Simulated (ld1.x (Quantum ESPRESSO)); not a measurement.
**A TM potential for Pt, from input to tests**

Do these settings give a usable potential? It is generated, then checked for transferability, scattering, ghosts and hardness.

Program: ld1.x (Quantum ESPRESSO) 7.5. Reference atom: PBE, scalar-relativistic, spherical and spin-unpolarised. All values are calculated.

## (1) The atom and the settings

The settings as typed:

| Quantity | Value |
| --- | --- |
| element | platinum (Pt, Z = 78) |
| type | norm-conserving Troullier–Martins (Kleinman–Bylander form) |
| frozen core | [Xe] 4f14 |
| valence charge | 10 |
| reference configuration | 5d9 6s1 6p0 |
| partial waves | 6s (bound): rc 2.50 bohr; 6p (bound, empty): rc 2.65 bohr; 5d (bound): rc 1.85 bohr |
| local potential | all-electron potential smoothed inside 1.70 bohr (lloc = -1) |
| core correction | not asked for |

The outer shells as boxes (Hund's rule for the drawing; the calculation is spin-unpolarised):

```
[Xe] core
4f [↑↓][↑↓][↑↓][↑↓][↑↓][↑↓][↑↓]
5d [↑↓][↑↓][↑↓][↑↓][↑ ]
6s [↑ ]
6p [  ][  ][  ]
```

An earlier all-electron run gives the scale for the radii.

All-electron outer shells of the reference configuration (PBE, scalar-relativistic, ld1.x):

| shell | level (eV) | outermost node (bohr) | outermost maximum (bohr) |
| --- | --- | --- | --- |
| 4f | -70.08 | – | 0.38 |
| 5p | -56.02 | 0.53 | 0.98 |
| 5d | -6.14 | 0.57 | 1.26 |
| 6s | -5.66 | 1.14 | 2.38 |
| 6p | -0.84 | 1.36 | 3.69 |

## (2) Generating the potential

The input, Pt.in:

```
 &input
   title='Pt', zed=78., rel=1, dft='PBE', iswitch=3,
   config='[Xe] 4f14 5d9 6s1 6p0',
   nld=3, rlderiv=2.90, eminld=-2.0, emaxld=5.0, deld=0.02
 /
 &inputp
   pseudotype=2, tm=.true., lloc=-1, rcloc=1.70,
   nlcc=.false.,
   file_pseudopw='Pt.UPF', file_wfcaegen='ae.wfc', file_wfcncgen='nc.wfc', file_beta='beta', file_chi='chi'
 /
3
6S  1  0   1.00   0.00  2.50  2.50  0.0
6P  2  1   0.00   0.00  2.65  2.65  0.0
5D  3  2   9.00   0.00  1.85  1.85  0.0
 &test
   configts(1)='5d9 6s1 6p0'
 /
```

The run is started by

```sh
$ ld1.x < Pt.in > Pt.out
```

The output, Pt.out (without the banner and most projector matrices):

```text
     Program LD1 v.7.5
     --------------------------- All-electron run ----------------------------

     Pt
     scalar relativistic calculation

     atomic number is 78.00
     dft =PBE   lsd =0 sic =0 latt =0  beta=0.20 tr2=1.0E-14
     Exchange-correlation= PBE
                           (   1   4   3   4   0   0   0)
     mesh =1277 r(mesh) =  98.81913 a.u. xmin = -7.00 dx = 0.01250
     1 Ry =  13.60569312 eV, c = 137.03599908

     n l     nl                  e(Ry)          e(Ha)          e(eV)
     1 0     1S 1( 2.00)     -5765.1789     -2882.5894    -78439.2542
     2 0     2S 1( 2.00)     -1012.7710      -506.3855    -13779.4512
     2 1     2P 1( 6.00)      -877.5779      -438.7889    -11940.0552
     3 0     3S 1( 2.00)      -237.8928      -118.9464     -3236.6959
     3 1     3P 1( 6.00)      -198.5305       -99.2653     -2701.1453
     4 0     4S 1( 2.00)       -51.1201       -25.5601      -695.5248
     4 1     4P 1( 6.00)       -38.2145       -19.1072      -519.9347
     3 2     3D 1(10.00)      -155.8883       -77.9441     -2120.9682
     5 0     5S 1( 2.00)        -7.4835        -3.7418      -101.8186
     5 1     5P 1( 6.00)        -4.1173        -2.0586       -56.0182
     4 2     4D 1(10.00)       -22.5518       -11.2759      -306.8335
     4 3     4F 1(14.00)        -5.1506        -2.5753       -70.0775
     5 2     5D 1( 9.00)        -0.4514        -0.2257        -6.1410
     6 0     6S 1( 1.00)        -0.4159        -0.2080        -5.6590
     6 1     6P 1( 0.00)        -0.0618        -0.0309        -0.8404

     final scf error:  8.4E-15 reached in  33 iterations

     Etot =  -36827.040744 Ry,  -18413.520372 Ha, -501057.414987 eV

     Ekin =   41083.472486 Ry,   20541.736243 Ha,  558969.119073 eV
     Encl =  -91527.342179 Ry,  -45763.671089 Ha,-1245292.930048 eV
     Eh   =   14325.193858 Ry,    7162.596929 Ha,  194904.191556 eV
     Exc  =    -708.364909 Ry,    -354.182454 Ha,   -9637.795568 eV

     normalization and overlap integrals

     s(1S/1S) =  1.000000  <r> =   0.0171  <r2> =    0.0004  r(max) =   0.0106
     s(2S/2S) =  1.000000  <r> =   0.0723  <r2> =    0.0062  r(max) =   0.0612
     s(2P/2P) =  1.000000  <r> =   0.0652  <r2> =    0.0052  r(max) =   0.0507
     s(3S/3S) =  1.000000  <r> =   0.1871  <r2> =    0.0400  r(max) =   0.1726
     s(3P/3P) =  1.000000  <r> =   0.1882  <r2> =    0.0411  r(max) =   0.1726
     s(4S/4S) =  1.000000  <r> =   0.4150  <r2> =    0.1944  r(max) =   0.3890
     s(4P/4P) =  1.000000  <r> =   0.4419  <r2> =    0.2219  r(max) =   0.4089
     s(3D/3D) =  1.000000  <r> =   0.1704  <r2> =    0.0340  r(max) =   0.1396
     s(5S/5S) =  1.000000  <r> =   0.9525  <r2> =    1.0184  r(max) =   0.8657
     s(5P/5P) =  1.000000  <r> =   1.1047  <r2> =    1.3824  r(max) =   0.9810
     s(4D/4D) =  1.000000  <r> =   0.4682  <r2> =    0.2534  r(max) =   0.4193
     s(4F/4F) =  1.000000  <r> =   0.5162  <r2> =    0.3247  r(max) =   0.3842
     s(5D/5D) =  1.000000  <r> =   1.6991  <r2> =    3.5189  r(max) =   1.2596
     s(6S/6S) =  1.000000  <r> =   2.9330  <r2> =    9.9362  r(max) =   2.3828
     s(6P/6P) =  1.000000  <r> =   5.0579  <r2> =   31.0052  r(max) =   3.6906

     ------------------------ End of All-electron run ------------------------

     --------------------- Generating NC pseudopotential ---------------------

      Generating local potential from pseudized AE potential:
      Matching radius rcloc =   1.7000

      Local pseudo, rcloc= 1.679 Estimated cut-off energy=     9.05 Ry

      Wfc   6S  rcut= 2.505  Using Troullier-Martins method

      Wfc   6P  rcut= 2.633  Using Troullier-Martins method

      Wfc   5D  rcut= 1.856  Using Troullier-Martins method

     ------------------- End of pseudopotential generation -------------------

     [... the all-electron block is printed once more ...]


     Computing logarithmic derivative in   2.89233
     Computing logarithmic derivative in   2.89233
     Computing the partial wave expansion
     R is outside the sphere for l=    0 j= 0.00
     R is outside the sphere for l=    1 j= 0.00
     R is outside the sphere for l=    2 j= 0.00

     ---------------------- Testing the pseudopotential ----------------------

     Pt
     scalar relativistic calculation

     atomic number is 78.00   valence charge is 10.00
     dft =PBE   lsd =0 sic =0 latt =0  beta=0.20 tr2=1.0E-14
     mesh =1277 r(mesh) =  98.81913 xmin = -7.00 dx = 0.01250

     n l     nl             e AE (Ry)        e PS (Ry)    De AE-PS (Ry)
     3 2     5D   1( 9.00)       -0.45135       -0.45136        0.00000
     1 0     6S   1( 1.00)       -0.41593       -0.41593        0.00000
     2 1     6P   1( 0.00)       -0.06177       -0.06177       -0.00000

     eps = 1.0E-14  iter = 10

     Etot =  -36827.040744 Ry,  -18413.520372 Ha, -501057.414987 eV
     Etotps =   -52.292071 Ry,     -26.146035 Ha,    -711.469864 eV

     Ekin =      40.813080 Ry,      20.406540 Ha,     555.290236 eV
     Encl =    -134.077768 Ry,     -67.038884 Ha,   -1824.220960 eV
     Ehrt =      50.405638 Ry,      25.202819 Ha,     685.803649 eV
     Ecxc =      -8.732514 Ry,      -4.366257 Ha,    -118.811903 eV
     Epseu=      -0.700507 Ry,      -0.350254 Ha,      -9.530886 eV

     ---------------------- End of pseudopotential test ----------------------
```

Run time: 1.8 s. Hardware: 1 thread of Neoverse-V2, shared host. This counts the later configuration tests of the new file too.

All-electron and pseudo partial waves u(r) = r·R(r), from the program's wave files:

```csv
r (bohr),6p AE,6p PS,5d AE,5d PS
0.132,-0.0698,0.0011,0.2340,0.0051
0.265,0.0631,0.0046,-0.2624,0.0392
0.398,0.0880,0.0104,-0.3711,0.1204
0.530,-0.0136,0.0186,-0.1111,0.2479
0.663,-0.1136,0.0291,0.2253,0.4059
0.795,-0.1634,0.0419,0.4995,0.5638
0.928,-0.1646,0.0574,0.6851,0.6965
1.060,-0.1316,0.0751,0.7886,0.7853
1.193,-0.0787,0.0956,0.8317,0.8281
1.325,-0.0176,0.1186,0.8332,0.8319
1.458,0.0456,0.1443,0.8084,0.8082
1.590,0.1059,0.1723,0.7686,0.7686
1.723,0.1619,0.2026,0.7205,0.7205
1.855,0.2120,0.2344,0.6694,0.6694
1.988,0.2565,0.2671,0.6177,0.6177
2.120,0.2951,0.2992,0.5678,0.5678
2.252,0.3284,0.3295,0.5202,0.5202
2.385,0.3571,0.3572,0.4753,0.4753
2.518,0.3812,0.3812,0.4335,0.4335
2.650,0.4011,0.4011,0.3953,0.3953
2.782,0.4174,0.4174,0.3601,0.3601
2.915,0.4307,0.4307,0.3276,0.3276
3.048,0.4411,0.4411,0.2979,0.2979
3.180,0.4489,0.4489,0.2711,0.2711
3.312,0.4545,0.4545,0.2466,0.2466
3.445,0.4582,0.4582,0.2241,0.2241
```

## (3) Configuration tests

The input, Pt.test.in:

```
 &input
   title='Pt', zed=78., rel=1, dft='PBE', iswitch=2,
   config='[Xe] 4f14 5d9 6s1 6p0'
 /
 &test
   file_pseudo='Pt.UPF', nconf=8,
   configts(1)='5d9 6s1 6p0',
   configts(2)='5d9 6s0 6p0',
   configts(3)='5d8 6s0 6p0',
   configts(4)='5d7 6s0 6p0',
   configts(5)='5d9 6s0.5 6p0',
   configts(6)='5d8 6s1 6p1',
   configts(7)='5d8 6s1 6p0',
   configts(8)='5d9 6s0 6p1'
 /
```

The run is started by

```sh
$ ld1.x < Pt.test.in > Pt.test.out
```

Pt.test.out, the pseudopotential blocks, each with the warnings that came before it:

```text
     ---------------------- Testing the pseudopotential ----------------------

     Pt
     scalar relativistic calculation

     atomic number is 78.00   valence charge is 10.00
     dft =PBE   lsd =0 sic =0 latt =0  beta=0.20 tr2=1.0E-14
     mesh =1277 r(mesh) =  98.81913 xmin = -7.00 dx = 0.01250

     n l     nl             e AE (Ry)        e PS (Ry)    De AE-PS (Ry)
     3 2     5D   1( 9.00)       -0.45135       -0.45136        0.00000
     1 0     6S   1( 1.00)       -0.41593       -0.41593        0.00000
     2 1     6P   1( 0.00)       -0.06177       -0.06177       -0.00000

     eps = 6.3E-15  iter = 14

     Etot =  -36827.040744 Ry,  -18413.520372 Ha, -501057.414987 eV
     Etotps =   -52.292071 Ry,     -26.146035 Ha,    -711.469870 eV

     Ekin =      40.813079 Ry,      20.406540 Ha,     555.290234 eV
     Encl =    -134.077768 Ry,     -67.038884 Ha,   -1824.220967 eV
     Ehrt =      50.405639 Ry,      25.202819 Ha,     685.803652 eV
     Ecxc =      -8.732514 Ry,      -4.366257 Ha,    -118.811904 eV
     Epseu=      -0.700507 Ry,      -0.350254 Ha,      -9.530886 eV

     ---------------------- End of pseudopotential test ----------------------

     Warning: n=2, l=1 expected 0 nodes, found 1
     ---------------------- Testing the pseudopotential ----------------------

     Pt
     [...]
     n l     nl             e AE (Ry)        e PS (Ry)    De AE-PS (Ry)
     3 2     5D   1( 9.00)       -1.05131       -1.04882       -0.00250
     1 0     6S   1( 0.00)       -0.94666       -0.94579       -0.00087
     2 1     6P   1( 0.00)       -0.48931       -0.52159        0.03228  !

     eps = 1.5E-15  iter =  9

     Etot =  -36826.365005 Ry,  -18413.182502 Ha, -501048.221089 eV
     Etotps =   -51.616330 Ry,     -25.808165 Ha,    -702.275950 eV
     dEtot_ae =       0.675739 Ry
     dEtot_ps =       0.675741 Ry,   Delta E=      -0.000002 Ry

     [...]
     ---------------------- End of pseudopotential test ----------------------

     ---------------------- Testing the pseudopotential ----------------------

     Pt
     [...]
     n l     nl             e AE (Ry)        e PS (Ry)    De AE-PS (Ry)
     3 2     5D   1( 8.00)       -1.90197       -1.90070       -0.00128
     1 0     6S   1( 0.00)       -1.62679       -1.62220       -0.00459
     2 1     6P   1( 0.00)       -1.05468       -1.05468        0.00000

     eps = 4.8E-15  iter =  7

     Etot =  -36824.897554 Ry,  -18412.448777 Ha, -501028.255408 eV
     Etotps =   -50.150884 Ry,     -25.075442 Ha,    -682.337531 eV
     dEtot_ae =       2.143189 Ry
     dEtot_ps =       2.141187 Ry,   Delta E=       0.002002 Ry

     [...]
     ---------------------- End of pseudopotential test ----------------------

     Warning: n=1, l=0 expected 0 nodes, found 1
     ---------------------- Testing the pseudopotential ----------------------

     Pt
     [...]
     n l     nl             e AE (Ry)        e PS (Ry)    De AE-PS (Ry)
     3 2     5D   1( 7.00)       -2.84915       -2.85322        0.00407
     1 0     6S   1( 0.00)       -2.37844       -2.37844        0.00000
     2 1     6P   1( 0.00)       -1.70109       -1.70109        0.00000

     eps = 5.8E-15  iter =  7

     Etot =  -36822.529665 Ry,  -18411.264833 Ha, -500996.038641 eV
     Etotps =   -47.781484 Ry,     -23.890742 Ha,    -650.100206 eV
     dEtot_ae =       4.511078 Ry
     dEtot_ps =       4.510587 Ry,   Delta E=       0.000491 Ry

     [...]
     ---------------------- End of pseudopotential test ----------------------

     ---------------------- Testing the pseudopotential ----------------------

     Pt
     [...]
     n l     nl             e AE (Ry)        e PS (Ry)    De AE-PS (Ry)
     3 2     5D   1( 9.00)       -0.74113       -0.74011       -0.00102
     1 0     6S   1( 0.50)       -0.67339       -0.67320       -0.00019
     2 1     6P   1( 0.00)       -0.26378       -0.26373       -0.00005

     eps = 6.9E-15  iter = 31

     Etot =  -36826.769265 Ry,  -18413.384633 Ha, -501053.721335 eV
     Etotps =   -52.020502 Ry,     -26.010251 Ha,    -707.774984 eV
     dEtot_ae =       0.271478 Ry
     dEtot_ps =       0.271569 Ry,   Delta E=      -0.000091 Ry

     [...]
     ---------------------- End of pseudopotential test ----------------------

     BEWARE! Errors in PS-KS equations
     ---------------------- Testing the pseudopotential ----------------------

     Pt
     [...]
     n l     nl             e AE (Ry)        e PS (Ry)    De AE-PS (Ry)
     3 2     5D   1( 8.00)       -0.73195       -1.21442        0.48247  !
     1 0     6S   1( 1.00)       -0.58012       -1.02441        0.44429  !
     2 1     6P   1( 1.00)       -0.15448       -0.15448        0.00000

     eps = 3.5E-15  iter = 37

     Etot =  -36826.558011 Ry,  -18413.279005 Ha, -501050.847068 eV
     Etotps =   -51.625140 Ry,     -25.812570 Ha,    -702.395813 eV
     dEtot_ae =       0.482733 Ry
     dEtot_ps =       0.666931 Ry,   Delta E=      -0.184198 Ry

     [...]
     ---------------------- End of pseudopotential test ----------------------

     ---------------------- Testing the pseudopotential ----------------------

     Pt
     [...]
     n l     nl             e AE (Ry)        e PS (Ry)    De AE-PS (Ry)
     3 2     5D   1( 8.00)       -1.21272       -1.21442        0.00170
     1 0     6S   1( 1.00)       -1.02650       -1.02441       -0.00209
     2 1     6P   1( 0.00)       -0.53658       -0.53658        0.00000

     eps = 3.4E-15  iter = 22

     Etot =  -36826.219990 Ry,  -18413.109995 Ha, -501046.248059 eV
     Etotps =   -51.470663 Ry,     -25.735331 Ha,    -700.294039 eV
     dEtot_ae =       0.820754 Ry
     dEtot_ps =       0.821408 Ry,   Delta E=      -0.000654 Ry

     [...]
     ---------------------- End of pseudopotential test ----------------------

     ---------------------- Testing the pseudopotential ----------------------

     Pt
     [...]
     n l     nl             e AE (Ry)        e PS (Ry)    De AE-PS (Ry)
     3 2     5D   1( 9.00)       -0.59640       -0.59609       -0.00031
     1 0     6S   1( 0.00)       -0.52392       -0.52371       -0.00021
     2 1     6P   1( 1.00)       -0.13489       -0.13490        0.00001

     eps = 1.1E-15  iter =  9

     Etot =  -36826.669673 Ry,  -18413.334837 Ha, -501052.366315 eV
     Etotps =   -51.920971 Ry,     -25.960486 Ha,    -706.420801 eV
     dEtot_ae =       0.371071 Ry
     dEtot_ps =       0.371100 Ry,   Delta E=      -0.000029 Ry

     [...]
     ---------------------- End of pseudopotential test ----------------------
```

1 test gave no usable energy difference (5d8 6s1 6p1).

Excitation and ionisation energies from 5d9 6s1 6p0, with the error of the potential. A star marks tests that logged a warning.

| valence configuration | charge | ΔE all-electron (eV) | error AE − PS (meV) |
| --- | --- | --- | --- |
| 5d9 6s0 6p0 * | +1 | 9.194 | 0.0 |
| 5d8 6s0 6p0 | +2 | 29.160 | +27 |
| 5d7 6s0 6p0 * | +3 | 61.376 | +6.7 |
| 5d9 6s0.5 6p0 | +0.5 | 3.694 | -1.2 |
| 5d8 6s1 6p0 | +1 | 11.167 | -8.9 |
| 5d9 6s0 6p1 | 0 | 5.049 | -0.4 |

## (4) Scattering by logarithmic derivatives

Taken from the files of the generation run. The phase is arctan(r·u′/u) with u = r·R, unwrapped, with energies in Ry. A pole is an energy at which the radial function vanishes at the test radius. The pseudo phase is shifted by a multiple of π to meet the all-electron one at the reference energy. Levels narrower than the energy grid can be missing from the poles. The last column is the largest difference on the grid between −1 and +1 Ry.

```tsv
channel	radius (bohr)	reference (Ry)	poles AE	poles PS	window around the reference with phases within 0.05 rad (Ry)	largest difference near zero (rad)
s	2.89	-0.42	0.93	0.89	below 2.3	0.006
p	2.89	-0.06	2.33	-1.13, 2.29	-1.0 to 3.9	0.012
d	2.89	-0.45	-0.22, 4.77	-0.22, 4.71	the whole range	0.001
```

Phases (rad) along the scan:

```csv
E (Ry),p AE,p PS,d AE,d PS
-2.00,1.304,4.436,1.321,1.321
-1.52,1.257,4.381,1.273,1.273
-1.04,1.180,1.231,1.155,1.155
-0.56,1.026,1.030,-0.280,-0.281
-0.08,0.601,0.601,-1.658,-1.658
0.40,-0.538,-0.532,-1.811,-1.812
0.88,-1.191,-1.187,-1.946,-1.947
1.36,-1.404,-1.403,-2.188,-2.193
1.84,-1.505,-1.507,-2.884,-2.907
2.32,-1.569,-1.575,-3.964,-3.983
2.80,-1.619,-1.630,-4.372,-4.381
3.28,-1.665,-1.685,-4.529,-4.535
3.76,-1.715,-1.757,-4.613,-4.618
4.24,-1.782,-1.882,-4.667,-4.672
4.72,-1.891,-2.234,-4.708,-4.714
```

## (5) Cutoff and ghost test in a Bessel basis

A separate test, outside the generator: the pseudo-atom's Hamiltonian at the reference potential is diagonalised in spherical Bessel functions j_l(qr) that vanish at 20 bohr, with q² up to the cutoff.

All-electron valence levels (Ry): 6s -0.4159, 6p -0.0618, 5d -0.4513. The lowest levels of each channel (Ry) by cutoff; the last column sums, over occupied levels, occupation times the distance from the level at 400 Ry. A positive value at high cutoff is not a bound level.

```csv
cutoff (Ry),s #1,s #2,p #1,p #2,d #1,f #1,Σ f·Δε (mRy)
8,-1.7896,-0.4092,-0.0615,0.0571,0.0372,0.1140,4403.6
15,-4.6673,-0.4135,-0.0624,-0.0435,-0.1903,0.1140,2352.2
21,-5.7082,-0.4157,-0.6745,-0.0617,-0.3636,0.1140,790.2
35,-6.0544,-0.4159,-1.0887,-0.0617,-0.4467,0.1140,41.8
40,-6.0729,-0.4159,-1.1091,-0.0617,-0.4505,0.1140,8.0
45,-6.0785,-0.4159,-1.1242,-0.0617,-0.4511,0.1140,2.3
50,-6.0826,-0.4159,-1.1285,-0.0617,-0.4513,0.1140,0.7
60,-6.0844,-0.4159,-1.1313,-0.0617,-0.4513,0.1140,0.6
400,-6.0848,-0.4159,-1.1319,-0.0617,-0.4513,0.1140,0.0
```

The sum stays within 10 mRy from 40 Ry and within 1 mRy from 50 Ry. The sum leaves out empty levels, which can need more. Ghost test: ghost states, bound below the all-electron valence or empty levels of the same l: s at -82.8 eV, p at -15.4 eV.

## (6) Outcome

```
                                                quantity                                       value
               cutoffs for 10 and 1 mRy, occupied levels                             40 Ry and 50 Ry
                                            bound ghosts              s at -82.79 eV, p at -15.40 eV
                            largest test error (AE − PS)  +27 meV, for 5d8 6s0 6p0 (1 test unsolved)
largest phase difference near zero energy, channels read                                   0.012 rad
```

A bound ghost (s, p) makes it unfit for use: electrons can fall into a state that the atom doesn't have. The worst unpolarised test, 5d8 6s0 6p0, is off by 27 meV on 29.2 eV; by total energies transferability rates as fair where solved. Of the tests 1 gave no usable energy difference, which is a warning in itself. By its cutoff, 40 Ry for the looser tolerance, it is of middling hardness. The slowest occupied level is 5d: taken alone it needs 40 Ry to come within 1 mRy, against 18 Ry for 6s. All of this concerns the isolated atom, not yet a solid.
